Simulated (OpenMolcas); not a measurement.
# C5H8O2 (ethyl acrylate) at HF/ANO-XS-MB (DKH2)

We compute a single-point energy of C5H8O2 (ethyl acrylate). 

The calculation is run with OpenMolcas 26.06.

### Step 1. The system as given

C5H8O2 has 15 atoms, charge 0, and is taken as a singlet. SMILES: `C=CC(=O)OCC`. Geometry: relaxed at GFN2-xTB. This is one conformer, not always the lowest.

Bond lengths: C1–C2 1.325 Å, C2–C3 1.480 Å, C3–O4 1.208 Å, C3–O5 1.338 Å, O5–C6 1.427 Å, C6–C7 1.517 Å, C1–H8 1.077 Å, C1–H9 1.077 Å, C2–H10 1.081 Å, C6–H11 1.096 Å, C6–H12 1.096 Å, C7–H13 1.087 Å, C7–H14 1.087 Å, C7–H15 1.086 Å. Some angles: C1–C2–C3 124.0°, C2–C3–O4 123.6°, C2–C3–O5 113.1°, O4–C3–O5 123.3°, C3–O5–C6 116.1°, O5–C6–C7 108.5°, C1–C2–H10 122.4°, C3–C2–H10 113.6°, C2–C1–H8 121.2°, C2–C1–H9 121.7°.

### Step 2. The energy at HF/ANO-XS-MB (DKH2)

Input file step1.input:

```
&GATEWAY
  COORD
  15
  bohr
  C     -1.65821578     4.67986895    -1.00085565
  C     -1.90159360     2.83436242    -2.67432151
  C     -1.03889583     0.20887143    -2.24597729
  O     -1.27976033    -1.46659755    -3.77671215
  O      0.03849372    -0.12269992     0.01702643
  C      0.91695181    -2.61458727     0.55935893
  C      2.08055067    -2.61672266     3.17918075
  H     -0.79330703     4.35304082     0.81218539
  H     -2.31446097     6.56770535    -1.38806053
  H     -2.76442366     3.12228109    -4.50242367
  H     -0.68134075    -3.92713435     0.44161010
  H      2.29953213    -3.16411963    -0.88193518
  H      0.68294702    -2.05505826     4.57502695
  H      3.65342641    -1.29877097     3.25628157
  H      2.76009618    -4.50043946     3.62963476
  BASIS
  ANO-XS-MB
  GROUP
  NoSym

&SEWARD
  RELATIVISTIC
  R02E00

&SCF
  PRORBITALS
  0
```

Started as:

```sh
$ export MOLCAS_MEM=1860
$ pymolcas step1.input > step1.log
```

Standard output:

```text
--- Start Module: gateway ---
[...]
--- Stop Module: gateway /rc=_RC_ALL_IS_WELL_ ---
--- Start Module: seward ---
[...]
      Basis functions           43
--- Stop Module: seward /rc=_RC_ALL_IS_WELL_ ---
--- Start Module: scf ---
[...]
       Convergence after  12 Iterations
[...]
::    Total SCF energy                               -343.0485584392
[...]
      Total spin, S                                     0.0000000000
[...]
      Total electronic charge=   54.000000
      Total            charge=   -0.000000
[...]
      Dipole Moment (debye):
      Origin of the operator (angstrom)=   -0.1915    0.0189   -0.4249
                   X=  5.5590E-01               Y=  1.1490E+00               Z=  1.9482E+00           Total=  2.3291E+00
      Quadrupole Moment (debye*angstrom):
[...]
--- Stop Module: scf /rc=_RC_ALL_IS_WELL_ ---
[...]
```

Wall time 1.4 s (1 thread of AMD EPYC 9R45 (Zen 5), shared host); peak memory 0.38 GiB.

### Step 3. Outcome

Level: HF/ANO-XS-MB (DKH2).

| quantity | value |
| --- | --- |
| total energy | -343.04856 Eh |
| dipole moment | 2.33 D |
| HOMO energy | -13.57 eV |
| LUMO energy | 0.33 eV |
| HOMO–LUMO gap | 13.90 eV |
